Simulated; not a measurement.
# PtS3: a trial structure relaxed, part 2 of 2

Aim: relax PtS3 from this start, AlF3 type (R-3c, No. 167), and see where it ends.

DFT PBE, scalar-relativistic, plane waves, PAW. Earlier steps stand in the parts before.

**4. Coarse relaxation (candidate A)**

input.yaml

```yaml
crystal:
  lattice:
    - [2.9083370304, 1.6791291674, 4.8057584902]
    - [-2.9083370304, 1.6791291674, 4.8057584902]
    - [0.0, -3.3582583348, 4.8057584902]
  atoms:
    - { symbol: Pt, position: [0.0, 0.0, 0.0] }
    - { symbol: Pt, position: [0.5, 0.5, 0.5] }
    - { symbol: S, position: [0.5440015146, 0.9559984854, 0.25] }
    - { symbol: S, position: [0.25, 0.5440015146, 0.9559984854] }
    - { symbol: S, position: [0.9559984854, 0.25, 0.5440015146] }
    - { symbol: S, position: [0.4559984854, 0.0440015146, 0.75] }
    - { symbol: S, position: [0.75, 0.4559984854, 0.0440015146] }
    - { symbol: S, position: [0.0440015146, 0.75, 0.4559984854] }
basis:
  ecutwfc: 420
kpoints:
  mp_grid: { grid: [6, 6, 6] }
hamiltonian:
  xc: pbe
scf:
  occupations: { method: gaussian, width: 0.1 }
  lower_state_search: "off"
output:
  forces: true
  stress: true
  eigenvalues: true
relax:
  adjacent_minimum: "off"
  f_tol: 0.04
  max_steps: 70
  cell: { stress_tol: 0.4 }
```

Run with:

```sh
dft run input.yaml --threads 1 --pin off --max-ram 2560MiB --backend cpu --events-out ev --progress --plain --runs-dir out
```

The log of the run:

```text
Warning: RAYON_NUM_THREADS=1 ignored (pool sized by the plan → 1); use --threads N
Engine: dft, aarch64-unknown-linux-gnu
Pseudopotentials: kind: paw
Pseudopotential: Pt, paw, valence charge 18, recommended cutoff 420 eV (normal), Pt.paw
Pseudopotential: S, paw, valence charge 6, recommended cutoff 420 eV (normal), S.paw
Functional definition: PBE
  parameter kappa = 0.804
  parameter beta = 0.06672455060314922
  exchange = pbe_x(kappa = kappa, mu = beta*pi^2/3)
  correlation = pbe_c(beta = beta)
Crystal: 8 atoms, lattice volume = 140.813 Å³
Basis set: ecut = 420 eV, 2735 PW (Γ), exchange–correlation on 80×80×80 points (8 copies of the dense FFT grid, shifted against one another)
Bands: 44, of which v1, the nominal top of the filled ones, is band 36 counted from 1 (35 counted from 0)
Symmetry: 12 space group operations
Space group: R-3c (ITA 167), of the structure as read, at distance tolerance 5.2e-5 Å
k-points: 32 of 216
Non-local potential: Pt, projectors of the file, l = 0: 3, l = 1: 2, l = 2: 2, l = 3: 1
Non-local potential: S, projectors of the file, l = 0: 2, l = 1: 2, l = 2: 2
PAW form: soft (Blöchl's): semilocal exchange-correlation on the pseudo side does not see the compensation charge
PAW one-centre angular grid: Pt, 590 points (default); XC on 64 Gauss nodes
PAW one-centre angular grid: S, 110 points (default); XC on 64 Gauss nodes
Initial density: superposition of atomic densities (neutral atoms: chi_scale 0, normalization atom), corrected by the library's trained network
Initial wavefunctions: pseudopotential atomic-orbital guess
Functional: x = pbe(κ = 0.804, μ = 0.2195149727645171), c = pbe(β = 0.06672455060314922)
SCF iter   1: F=—  HF=-30458.094701 eV  |F-HF|=—  |Δ(HF+E_count)|=         —  Δρ=2.95e-3  dr2=1.26e-2  ethr=1.77e-3  ⟨swp⟩=7.0  Hψ=5651  notcnv=0
preconditioner: auto → Kerker (q_TF=auto, 2.440 Å⁻¹)  [metal: Δε(μ)=0.030 eV  Ē_g=8.259 eV  σ=0.100 eV  W_gap=0.17  n_scr=26 (ndim 8)  ℏωp=23.4 eV  f_vac=0.000  D(μ)=3.18/eV (n_scr^D=14)]
SCF iter   2: F=—  HF=-30458.096399 eV  |F-HF|=—  |Δ(HF+E_count)|=   1.70e-3  Δρ=1.63e-3  dr2=3.60e-3  ethr=1.75e-5  ⟨swp⟩=2.2  Hψ=2015  notcnv=0
SCF iter   3: F=—  HF=-30458.097306 eV  |F-HF|=—  |Δ(HF+E_count)|=   9.07e-4  Δρ=2.95e-4  dr2=1.27e-4  ethr=5.00e-6  ⟨swp⟩=2.1  Hψ=1963  notcnv=0
SCF iter   4: F=—  HF=-30458.097341 eV  |F-HF|=—  |Δ(HF+E_count)|=   3.55e-5  Δρ=8.10e-5  dr2=1.16e-5  ethr=1.76e-7  ⟨swp⟩=2.3  Hψ=2283  notcnv=0
SCF iter   5: F=—  HF=-30458.097283 eV  |F-HF|=—  |Δ(HF+E_count)|=   5.87e-5  Δρ=2.74e-5  dr2=1.31e-6  ethr=1.61e-8  ⟨swp⟩=2.4  Hψ=2229  notcnv=0
SCF iter   6: F=-30458.097284 eV  HF=-30458.097284 eV  |F-HF|=2.96e-8  |Δ(HF+E_count)|=   9.86e-7  Δρ=5.91e-6  dr2=7.86e-8  ethr=1.39e-10  ⟨swp⟩=6.8  Hψ=5996  notcnv=0
SCF 1 converged in 6 iterations: F = -30458.097284 eV  dr2 = 7.86e-8
relax step   1: F+E_penalty+E_count = -30458.09728370 eV  Δ(F+E_penalty+E_count) = +0.000e0 eV  max|allowed force component| = 1.338e-1 eV/Å  Δτ_max = 0.0000 Å  P = -0.363 GPa  Ω = 140.813 Å³  (6 SCF iters, dr2 threshold 1.00e-7 eV, accepted)
Crystal: 8 atoms, lattice volume = 138.182 Å³
Basis set: ecut = 420 eV, 2733 PW (Γ), exchange–correlation on 80×80×80 points (8 copies of the dense FFT grid, shifted against one another)
Initial density: handed on by an earlier stage of this run
Initial wavefunctions: those handed on with the density
iter 1 solved again at ethr=8.80e-6 eV; its pass at ethr=3.10e-3 eV (dr2=6.34e-3 eV) is discarded
SCF iter   1: F=—  HF=-30458.108932 eV  |F-HF|=—  |Δ(HF+E_count)|=         —  Δρ=2.89e-3  dr2=6.90e-3  ethr=8.80e-6  ⟨swp⟩=1.1  Hψ=6429  notcnv=0
preconditioner: auto → Kerker (q_TF=auto, 2.447 Å⁻¹)  [metal: Δε(μ)=0.049 eV  Ē_g=8.317 eV  σ=0.100 eV  W_gap=0.27  n_scr=26 (ndim 8)  ℏωp=23.6 eV  f_vac=0.000  D(μ)=2.70/eV (n_scr^D=14)]
SCF iter   2: F=—  HF=-30458.108115 eV  |F-HF|=—  |Δ(HF+E_count)|=   8.17e-4  Δρ=1.59e-3  dr2=2.02e-3  ethr=8.80e-6  ⟨swp⟩=1.0  Hψ=1408  notcnv=0
SCF iter   3: F=—  HF=-30458.107830 eV  |F-HF|=—  |Δ(HF+E_count)|=   2.86e-4  Δρ=1.58e-4  dr2=3.44e-5  ethr=2.80e-6  ⟨swp⟩=2.4  Hψ=1999  notcnv=0
SCF iter   4: F=—  HF=-30458.107839 eV  |F-HF|=—  |Δ(HF+E_count)|=   9.09e-6  Δρ=4.58e-5  dr2=4.16e-6  ethr=4.77e-8  ⟨swp⟩=2.6  Hψ=2304  notcnv=0
iter 5 did not close the SCF: its close was put off for the readings that it lacked (scf_convergence_deferred on its scf_iter line)
SCF iter   5: F=-30458.107840 eV  HF=-30458.107840 eV  |F-HF|=2.74e-8  |Δ(HF+E_count)|=   9.75e-7  Δρ=9.33e-6  dr2=1.87e-7  ethr=5.78e-9  ⟨swp⟩=2.1  Hψ=2060  notcnv=0
SCF iter   6: F=-30458.107840 eV  HF=-30458.107840 eV  |F-HF|=5.29e-9  |Δ(HF+E_count)|=   7.60e-8  Δρ=2.11e-6  dr2=6.53e-9  ethr=2.59e-10  ⟨swp⟩=2.0  Hψ=4839  notcnv=0
SCF 2 converged in 6 iterations: F = -30458.107840 eV  dr2 = 6.53e-9
relax step   2: F+E_penalty+E_count = -30458.10783974 eV  Δ(F+E_penalty+E_count) = -1.056e-2 eV  max|allowed force component| = 3.481e-2 eV/Å  Δτ_max = 0.0319 Å  P = +0.349 GPa  Ω = 138.182 Å³  energy of the carried Pulay correction = +4.159e-4 eV  (6 SCF iters, dr2 threshold 8.00e-7 eV, accepted)
Crystal: 8 atoms, lattice volume = 139.096 Å³
iter 1 solved again at ethr=5.97e-7 eV; its pass at ethr=3.10e-3 eV (dr2=4.30e-4 eV) is discarded
SCF iter   1: F=—  HF=-30458.109542 eV  |F-HF|=—  |Δ(HF+E_count)|=         —  Δρ=7.46e-4  dr2=3.24e-4  ethr=5.97e-7  ⟨swp⟩=2.7  Hψ=6328  notcnv=0
preconditioner: auto → Kerker (q_TF=auto, 2.445 Å⁻¹)  [metal: Δε(μ)=0.048 eV  Ē_g=8.290 eV  σ=0.100 eV  W_gap=0.26  n_scr=26 (ndim 8)  ℏωp=23.6 eV  f_vac=0.000  D(μ)=2.83/eV (n_scr^D=14)]
SCF iter   2: F=—  HF=-30458.109507 eV  |F-HF|=—  |Δ(HF+E_count)|=   3.51e-5  Δρ=4.15e-4  dr2=1.00e-4  ethr=4.50e-7  ⟨swp⟩=1.0  Hψ=1408  notcnv=0
SCF iter   3: F=—  HF=-30458.109499 eV  |F-HF|=—  |Δ(HF+E_count)|=   8.17e-6  Δρ=3.73e-5  dr2=1.89e-6  ethr=1.39e-7  ⟨swp⟩=2.8  Hψ=2240  notcnv=0
iter 4 did not close the SCF: its close was put off for the readings that it lacked (scf_convergence_deferred on its scf_iter line)
SCF iter   4: F=-30458.109500 eV  HF=-30458.109500 eV  |F-HF|=1.57e-8  |Δ(HF+E_count)|=   5.74e-7  Δρ=1.18e-5  dr2=2.17e-7  ethr=2.62e-9  ⟨swp⟩=2.0  Hψ=2186  notcnv=0
iter 5 did not close the SCF: its close was put off for the readings that it lacked (scf_convergence_deferred on its scf_iter line)
SCF iter   5: F=-30458.109500 eV  HF=-30458.109500 eV  |F-HF|=7.92e-9  |Δ(HF+E_count)|=   6.15e-8  Δρ=3.81e-6  dr2=2.82e-8  ethr=3.02e-10  ⟨swp⟩=2.2  Hψ=2295  notcnv=0
SCF iter   6: F=-30458.109500 eV  HF=-30458.109500 eV  |F-HF|=5.31e-10  |Δ(HF+E_count)|=   1.25e-8  Δρ=8.27e-7  dr2=1.18e-9  ethr=3.91e-11  ⟨swp⟩=1.0  Hψ=3841  notcnv=0
SCF 3 converged in 6 iterations: F = -30458.109500 eV  dr2 = 1.18e-9
relax step   3: F+E_penalty+E_count = -30458.10949977 eV  Δ(F+E_penalty+E_count) = -1.660e-3 eV  max|allowed force component| = 1.658e-3 eV/Å  Δτ_max = 0.0080 Å  P = -0.054 GPa  Ω = 139.096 Å³  energy of the carried Pulay correction = +2.705e-4 eV  (6 SCF iters, dr2 threshold 5.11e-7 eV, accepted)
Initial wavefunctions: pseudopotential atomic-orbital guess (no wavefunctions were taken with the density)
iter 1 solved again at ethr=1.02e-7 eV; its pass at ethr=3.10e-3 eV (dr2=7.37e-5 eV) is discarded
SCF iter   1: F=—  HF=-30458.109233 eV  |F-HF|=—  |Δ(HF+E_count)|=         —  Δρ=1.96e-5  dr2=9.04e-8  ethr=1.02e-7  ⟨swp⟩=3.2  Hψ=9288  notcnv=0
preconditioner: auto → Kerker (q_TF=auto, 2.445 Å⁻¹)  [metal: Δε(μ)=0.047 eV  Ē_g=8.290 eV  σ=0.100 eV  W_gap=0.26  n_scr=26 (ndim 8)  ℏωp=23.6 eV  f_vac=0.000  D(μ)=2.83/eV (n_scr^D=14)]
SCF iter   2: F=—  HF=-30458.109227 eV  |F-HF|=—  |Δ(HF+E_count)|=   6.32e-6  Δρ=9.99e-6  dr2=2.22e-8  ethr=1.26e-10  ⟨swp⟩=2.2  Hψ=2573  notcnv=0
iter 3 did not close the SCF: its close was put off for the readings that it lacked (scf_convergence_deferred on its scf_iter line)
SCF iter   3: F=-30458.109227 eV  HF=-30458.109227 eV  |F-HF|=1.96e-10  |Δ(HF+E_count)|=   1.23e-8  Δρ=7.49e-7  dr2=3.12e-10  ethr=3.09e-11  ⟨swp⟩=2.5  Hψ=2303  notcnv=0
iter 4 did not close the SCF: its close was put off for the readings that it lacked (scf_convergence_deferred on its scf_iter line)
SCF iter   4: F=-30458.109227 eV  HF=-30458.109227 eV  |F-HF|=1.82e-11  |Δ(HF+E_count)|=  2.55e-10  Δρ=1.64e-7  dr2=5.21e-11  ethr=1.00e-12  ⟨swp⟩=1.0  Hψ=1409  notcnv=0
iter 5 did not close the SCF: its close was put off for the readings that it lacked (scf_convergence_deferred on its scf_iter line)
SCF iter   5: F=-30458.109227 eV  HF=-30458.109227 eV  |F-HF|=0.00e0  |Δ(HF+E_count)|=  2.18e-11  Δρ=5.53e-8  dr2=7.80e-12  ethr=1.00e-12  ⟨swp⟩=1.0  Hψ=1408  notcnv=0
iter 6 did not close the SCF: its close was put off for the readings that it lacked (scf_convergence_deferred on its scf_iter line)
SCF iter   6: F=-30458.109227 eV  HF=-30458.109227 eV  |F-HF|=7.28e-12  |Δ(HF+E_count)|=  1.46e-11  Δρ=1.09e-8  dr2=1.36e-13  ethr=1.00e-12  ⟨swp⟩=1.0  Hψ=1408  notcnv=0
SCF iter   7: F=-30458.109227 eV  HF=-30458.109227 eV  |F-HF|=2.18e-11  |Δ(HF+E_count)|=  7.28e-12  Δρ=1.99e-9  dr2=2.59e-15  ethr=1.00e-12  ⟨swp⟩=1.0  Hψ=2944  notcnv=0
SCF 4 converged in 7 iterations: F = -30458.109227 eV  dr2 = 2.59e-15
relax step   4: F+E_penalty+E_count = -30458.10922682 eV  Δ(F+E_penalty+E_count) = +2.729e-4 eV  max|allowed force component| = 1.635e-3 eV/Å  Δτ_max = 0.0000 Å  P = -0.053 GPa  Ω = 139.096 Å³  stress off target by 5.84e-2 GPa  SCF on the basis re-selected at this cell (its energy is not comparable with the rows above)  (7 SCF iters)
basis re-selected at this cell: Δ(F+E_penalty+E_count) = +2.729e-4 eV, ΔP = +0.001 GPa vs the last step (what re-selecting the basis moved, of the pressure what is left beyond the Pulay correction that the steps carried, after the strain that the cell walked since its last selection, with what the two solves' SCF thresholds leave and, on support functions, any second-order correction that the steps lacked; it is no measure of the basis error at this ecutwfc). This SCF's stress stands 5.84e-2 GPa from its target on what of the cell is left free (relax.cell.stress_tol is 4.00e-1 GPa) and its largest allowed force component is 1.63e-3 eV/Å (relax.f_tol is 4.00e-2 eV/Å): within both
SCF converged after 7 iterations
Free energy (F): -30458.109227 eV
Harris-Foulkes:  -30458.109227 eV  (|F-HF|=2.18e-11)
Internal energy: -30458.095075 eV  (E = F + TS)
E sigma→0 (E₀):  -30458.102151 eV
Entropy (-TS):   -0.014152 eV (-1.769 meV/atom)
Fermi energy:    10.889674 eV
--- Per-component energies (eV) ---
  E_band       = -597.259624
  E_kinetic    = 1902.376516
  E_local      = -5754.031715  (includes V_loc(G=0)·N_el)
  E_nonlocal   = 569.167954
  E_hartree    = 2207.266365
  E_xc         = -1102.021152
  E_vxc        = -1125.154631  (∫ρ·V_xc dr)
  E_paw        = -22507.232794  (= ΣΔE_a)
  E_vpaw       = -604.150875  (= ΣTr[D̂ρ^β])
  E_aug_tail   = 0.000396  (compensation charges beyond the density's cutoff)
  E_ewald      = -5773.620645
  E_smearing   = -0.014152  (= −TS)
  E_closure    = 0.000000  (closes the sum)
  Σ components = -30458.109227   (vs F -30458.109227, Δ=0.00e0)
--- Forces (eV/Å), atoms counted from 1 ---
  atom   1  Pt    -0.00000000     0.00000000    -0.00000000
  atom   2  Pt    -0.00000000     0.00000000     0.00000000
  atom   3  S      0.00163488     0.00000000    -0.00000000
  atom   4  S     -0.00081744     0.00141585    -0.00000000
  atom   5  S     -0.00081744    -0.00141585    -0.00000000
  atom   6  S     -0.00163488    -0.00000000     0.00000000
  atom   7  S      0.00081744    -0.00141585     0.00000000
  atom   8  S      0.00081744     0.00141585     0.00000000
  max |Σ_I F_I| component: 4.10e-17 eV/Å
--- Stress (GPa, compression-positive) ---
       -0.058425       0.000000       0.000000
        0.000000      -0.058425      -0.000000
        0.000000      -0.000000      -0.041962
  P = ⅓ Tr σ = -0.0529 GPa (-0.529 kbar)
--- Band table (eV; the first three rows and the last of 32) ---
  k-point 0: bands = ["-88.9199", "-88.9199", "-43.1708", "-43.1708", "-43.1691", "-43.1691", "-42.9861", "-42.9842", "-4.6705", "-2.3067", "-2.3067", "-1.4672", "-1.3653", "-1.3653", "3.3841", "4.1748", "4.1748", "4.5035", "4.5035", "5.1755", "5.4203", "5.4203", "5.5994", "6.1185", "7.0008", "7.0008", "7.0684", "7.3398", "7.3398", "7.8150", "8.7230", "8.7230", "8.9821", "10.6391", "10.6391", "11.1867", "11.1867", "11.9677", "12.5807", "12.5807", "13.4194", "13.4194", "15.5173", "16.0199"]
  k-point 1: bands = ["-88.9199", "-88.9199", "-43.1707", "-43.1707", "-43.1692", "-43.1692", "-42.9860", "-42.9844", "-4.5246", "-2.4538", "-2.2512", "-1.5630", "-1.4628", "-1.4431", "3.5624", "4.2506", "4.3545", "4.3761", "4.4469", "4.8037", "4.9590", "5.7907", "5.9993", "6.5046", "6.9521", "6.9816", "7.0617", "7.2026", "7.8697", "8.1642", "8.6083", "8.7799", "8.9436", "9.9748", "10.5302", "10.9775", "11.3144", "11.9240", "12.2833", "12.4458", "13.2008", "13.3983", "16.1649", "16.3242"]
  k-point 2: bands = ["-88.9199", "-88.9199", "-43.1704", "-43.1704", "-43.1695", "-43.1695", "-42.9856", "-42.9847", "-4.1075", "-2.8631", "-2.1172", "-1.8966", "-1.6424", "-1.5017", "3.9123", "4.2090", "4.2108", "4.5038", "4.6048", "4.8522", "5.0433", "6.0209", "6.1296", "6.2597", "6.5217", "6.8283", "7.3955", "7.9603", "8.2026", "8.3661", "8.7749", "8.8068", "9.2084", "9.3787", "10.2140", "10.4281", "11.5991", "11.8542", "11.8996", "12.3425", "12.9441", "13.1329", "16.2374", "16.2597"]
  k-point 31: bands = ["-88.9199", "-88.9199", "-43.1700", "-43.1700", "-43.1700", "-43.1700", "-42.9852", "-42.9852", "-3.4570", "-3.4570", "-1.9001", "-1.9001", "-1.9001", "-1.9001", "4.5378", "4.5378", "4.5378", "4.5378", "4.5636", "4.5636", "5.9783", "5.9783", "5.9783", "5.9783", "6.3060", "6.3060", "8.0414", "8.0414", "8.6586", "8.6586", "8.6586", "8.6586", "9.3190", "9.3190", "10.1229", "10.1229", "10.1229", "10.1229", "12.6837", "12.6837", "12.6837", "12.6837", "16.0001", "16.0001"]
--- Relaxed structure (3 steps of the walk, 3 accepted, 1 SCFs on fresh bases) ---
  F+E_penalty+E_count = -30458.10922682 eV   max|allowed force component| = 1.635e-3 eV/Å   (the final SCF, on the basis selected at the relaxed cell)
  cell:  # Å, volume = 139.0962 Å³
    - [2.8978975887487244, 1.6731019529480435, 4.781437185703289]
    - [-2.8978975887487244, 1.6731019529480435, 4.781437185703289]
    - [-7.590617932919518e-33, -3.3462039058960866, 4.781437185703289]
  atoms:
    - { symbol: Pt, position: [2.0869130113321022e-19, -1.4983361290965472e-20, -1.9370793984224481e-19] }
    - { symbol: Pt, position: [0.5, 0.5, 0.5000000000000001] }
    - { symbol: S, position: [0.5398954240607706, 0.9601045759392293, 0.25000000000000006] }
    - { symbol: S, position: [0.24999999999999994, 0.5398954240607707, 0.9601045759392293] }
    - { symbol: S, position: [0.9601045759392295, 0.24999999999999983, 0.5398954240607706] }
    - { symbol: S, position: [0.4601045759392294, 0.03989542406077079, 0.75] }
    - { symbol: S, position: [0.75, 0.46010457593922927, 0.03989542406077079] }
    - { symbol: S, position: [0.03989542406077062, 0.7500000000000001, 0.46010457593922943] }
```

Run time: 50 s. Hardware: 1 thread of Arm Neoverse V2, shared host; peak memory 0.47 GiB.

Relaxation path:

| step | energy from step 1 (eV/cell) | largest force component (eV/Å) | pressure (GPa) | volume (Å³) |
| --- | --- | --- | --- | --- |
| 1 | 0.0000 | 0.1338 | -0.36 | 140.81 |
| 2 | -0.0106 | 0.0348 | 0.35 | 138.18 |
| 3 | -0.0122 | 0.0017 | -0.05 | 139.10 |
| 4 | -0.0119 | 0.0016 | -0.05 | 139.10 |

Step 1 is the start. Step 4 repeats the geometry before it on a plane-wave basis chosen anew for that cell, so its energy need not be comparable with the rows above.

Lengths and angles in the start's conventional setting:

|  | before | after | change |
| --- | --- | --- | --- |
| a (Å) | 5.817 | 5.796 | -0.4 % |
| b (Å) | 5.817 | 5.796 | -0.4 % |
| c (Å) | 14.417 | 14.344 | -0.5 % |
| volume (Å³/atom) | 17.60 | 17.39 | -1.2 % |
| shortest distance (Å) | 2.387 | 2.390 | +0.1 % |
| space group (0.01 Å) | R-3c | R-3c | same |

The run keeps the 12 symmetry operations of the start, so it could not have lowered the symmetry.

**5. Relaxing cell and atoms (candidate A)**

input.yaml

```yaml
crystal:
  lattice:
    - [2.8978975887, 1.6731019529, 4.7814371857]
    - [-2.8978975887, 1.6731019529, 4.7814371857]
    - [0.0, -3.3462039059, 4.7814371857]
  atoms:
    - { symbol: Pt, position: [0.5, 0.5, 0.5] }
    - { symbol: Pt, position: [0.0, 0.0, 0.0] }
    - { symbol: S, position: [0.0398954241, 0.4601045759, 0.75] }
    - { symbol: S, position: [0.75, 0.0398954241, 0.4601045759] }
    - { symbol: S, position: [0.4601045759, 0.75, 0.0398954241] }
    - { symbol: S, position: [0.9601045759, 0.5398954241, 0.25] }
    - { symbol: S, position: [0.25, 0.9601045759, 0.5398954241] }
    - { symbol: S, position: [0.5398954241, 0.25, 0.9601045759] }
basis:
  ecutwfc: 420
kpoints:
  mp_grid: { grid: [12, 12, 12] }
hamiltonian:
  xc: pbe
scf:
  occupations: { method: gaussian, width: 0.1 }
output:
  forces: true
  stress: true
  eigenvalues: true
relax:
  adjacent_minimum: "off"
  f_tol: 0.01
  max_steps: 80
  cell: { stress_tol: 0.05 }
```

Run with:

```sh
dft run input.yaml --threads 1 --pin off --max-ram 2560MiB --backend cpu --events-out ev --progress --plain --runs-dir out
```

The log of the run (excerpt; [...] marks lines left out):

```text
Warning: RAYON_NUM_THREADS=1 ignored (pool sized by the plan → 1); use --threads N
[...]
Pseudopotentials: kind: paw
Pseudopotential: Pt, paw, valence charge 18, recommended cutoff 420 eV (normal), Pt.paw
Pseudopotential: S, paw, valence charge 6, recommended cutoff 420 eV (normal), S.paw
Functional definition: PBE
[...]
Crystal: 8 atoms, lattice volume = 139.096 Å³
Basis set: ecut = 420 eV, 2733 PW (Γ), exchange–correlation on 80×80×80 points (8 copies of the dense FFT grid, shifted against one another)
Bands: 44, of which v1, the nominal top of the filled ones, is band 36 counted from 1 (35 counted from 0)
Symmetry: 12 space group operations
Space group: R-3c (ITA 167), of the structure as read, at distance tolerance 5.2e-5 Å
k-points: 189 of 1728
[...]
SCF iter   1: F=—  HF=-30458.102703 eV  |F-HF|=—  |Δ(HF+E_count)|=         —  Δρ=2.69e-3  dr2=9.15e-3  ethr=1.77e-3  ⟨swp⟩=6.9  Hψ=33167  notcnv=0
[...]
  F+E_penalty+E_count = -30458.10610181 eV   max|allowed force component| = 2.273e-3 eV/Å   (the final SCF, on the basis selected at the relaxed cell)
  cell:  # Å, volume = 139.1839 Å³
    - [2.8991618182597363, 1.6738318561798808, 4.780280830392387]
    - [-2.8991618182597363, 1.6738318561798808, 4.780280830392387]
    - [2.487622644622414e-34, -3.347663712409749, 4.780280830374884]
  atoms:
    - { symbol: Pt, position: [0.5, 0.5, 0.5] }
    - { symbol: Pt, position: [-9.353351346079867e-21, 9.353351346052359e-21, -1.3753146896091598e-32] }
    - { symbol: S, position: [0.040377722838281116, 0.459622277161719, 0.75] }
    - { symbol: S, position: [0.75, 0.04037772283828095, 0.4596222771617189] }
    - { symbol: S, position: [0.459622277161719, 0.75, 0.040377722838281005] }
    - { symbol: S, position: [0.9596222771617188, 0.540377722838281, 0.24999999999999994] }
    - { symbol: S, position: [0.24999999999999994, 0.9596222771617189, 0.540377722838281] }
    - { symbol: S, position: [0.5403777228382809, 0.2499999999999999, 0.9596222771617187] }
```

Wall time 3.6 min (1 thread of Arm Neoverse V2, shared host); peak memory 0.97 GiB.

Step by step:

```
step  E - E(step 1) (eV/cell)  largest force component (eV/Å)  pressure (GPa)  volume (Å³)
   1                   0.0000                          0.0191           -0.05       139.10
   2                  -0.0001                          0.0023            0.00       139.18
   3                  -0.0001                          0.0023            0.00       139.18
```

Step 1 is the start. Step 3 repeats the geometry before it on a plane-wave basis chosen anew for that cell, so its energy need not be comparable with the rows above.

Lengths and angles in the start's conventional setting:

|  | before | after | change |
| --- | --- | --- | --- |
| a (Å) | 5.796 | 5.798 | 0.0 % |
| b (Å) | 5.796 | 5.798 | 0.0 % |
| c (Å) | 14.344 | 14.341 | 0.0 % |
| volume (Å³/atom) | 17.39 | 17.40 | +0.1 % |
| shortest distance (Å) | 2.390 | 2.389 | 0.0 % |
| space group (0.01 Å) | R-3c | R-3c | same |

Forces and stress were held to the start's 12 operations: a distortion of lower symmetry was not tested.

**6. Results**

This closing draws on all 2 parts.

Formation energies count from the elements, computed with the same settings in runs not shown here.

Rows marked E are candidates relaxed earlier by the same steps.

```
candidate                              start  space group at the end  atoms  volume (Å³/atom)  energy above the lowest (meV/atom)  gap on the mesh (eV)  formation energy (eV/atom)
        A          AlF3 type (R-3c, No. 167)                    R-3c      8             17.40                                 0.0                  0.00                      +0.037
       E1  BiF3 (D0_3) type (Fm-3m, No. 225)                   Fm-3m      4             15.42                               824.1                  0.00                      +0.861
```

**Reading.** The lowest is A, in R-3c; E1 follows 824 meV/atom higher. The ranking holds among these candidates alone. The lowest formation energy here, +0.04 eV/atom, is positive, so the elements lie lower than the structures tried; another structure of the compound can lie lower. The runs treat Pt without spin-orbit coupling.
